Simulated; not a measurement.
**CH7NOSi2: geometry optimisation**

Method: RKS PBE-D4/def2-SVP; program: unnamed code.

## 1. The starting structure

12 atoms, charge 0, spin multiplicity 1.

Atoms are counted from 1 here; the program's logs count them from 0.

Bond lengths: C1–N2 1.275 Å, C1–H6 1.120 Å, C1–H7 1.114 Å, N2–Si3 1.793 Å, Si3–Si4 2.363 Å, Si3–H8 1.513 Å, Si3–H9 1.506 Å, Si4–O5 1.684 Å, Si4–H10 1.504 Å, Si4–H11 1.509 Å, O5–H12 0.989 Å. Angles: N2–C1–H6 124.4°, N2–C1–H7 120.2°, H6–C1–H7 115.4°, C1–N2–Si3 126.9°, N2–Si3–Si4 94.9°, N2–Si3–H8 113.1°, N2–Si3–H9 106.0°, Si4–Si3–H8 120.2°, Si4–Si3–H9 112.2°, H8–Si3–H9 109.1°, Si3–Si4–O5 99.4°, Si3–Si4–H10 114.2°, Si3–Si4–H11 111.4°, O5–Si4–H10 110.8°, O5–Si4–H11 113.2°, H10–Si4–H11 107.8°, Si4–O5–H12 108.1°.

Geometry (Å):

```xyz
12
CH7NOSi2
C    -1.6753    1.0361    1.1351
N    -0.5655    0.8983    0.5233
Si    0.7029   -0.3241    0.8566
Si    0.9621   -0.9684   -1.4026
O     0.4170    0.4365   -2.1551
H    -1.9860    0.4331    2.0262
H    -2.4127    1.7988    0.7940
H     0.2862   -1.3432    1.8949
H     1.8939    0.4412    1.3691
H     2.3812   -1.2690   -1.7989
H     0.1243   -2.1805   -1.7301
H    -0.0510    0.9860   -1.4787
```

## 2. Relaxation

Input file input.yaml:

```yaml
crystal:
  periodic: [false, false, false]
  atoms:
    - { symbol: C, position_ang: [-1.675257, 1.036127, 1.13513] }
    - { symbol: "N", position_ang: [-0.56554, 0.898333, 0.523291] }
    - { symbol: Si, position_ang: [0.70293, -0.324084, 0.856587] }
    - { symbol: Si, position_ang: [0.962071, -0.968413, -1.402564] }
    - { symbol: O, position_ang: [0.416962, 0.436476, -2.155081] }
    - { symbol: H, position_ang: [-1.985997, 0.433074, 2.026226] }
    - { symbol: H, position_ang: [-2.412708, 1.798775, 0.794049] }
    - { symbol: H, position_ang: [0.286156, -1.3432, 1.894938] }
    - { symbol: H, position_ang: [1.89393, 0.441161, 1.369086] }
    - { symbol: H, position_ang: [2.381186, -1.268951, -1.798921] }
    - { symbol: H, position_ang: [0.124267, -2.180459, -1.730057] }
    - { symbol: H, position_ang: [-0.051001, 0.985962, -1.478684] }
basis:
  gaussian: { orbitals: def2-SVP }
hamiltonian:
  xc: pbe
  dispersion: d4
output:
  forces: true
relax:
  f_tol: 0.003
  max_steps: 120
```

Run with:

```
> dft run input.yaml --threads 1 --pin off --max-ram 2560MiB --backend cpu --events-out ev --progress --plain --runs-dir out
```

**Question.** How long does this run take on 1 thread of Arm Neoverse N1, shared host, and how much memory does it need?

About 90 s, with a peak of 0.15 GiB.
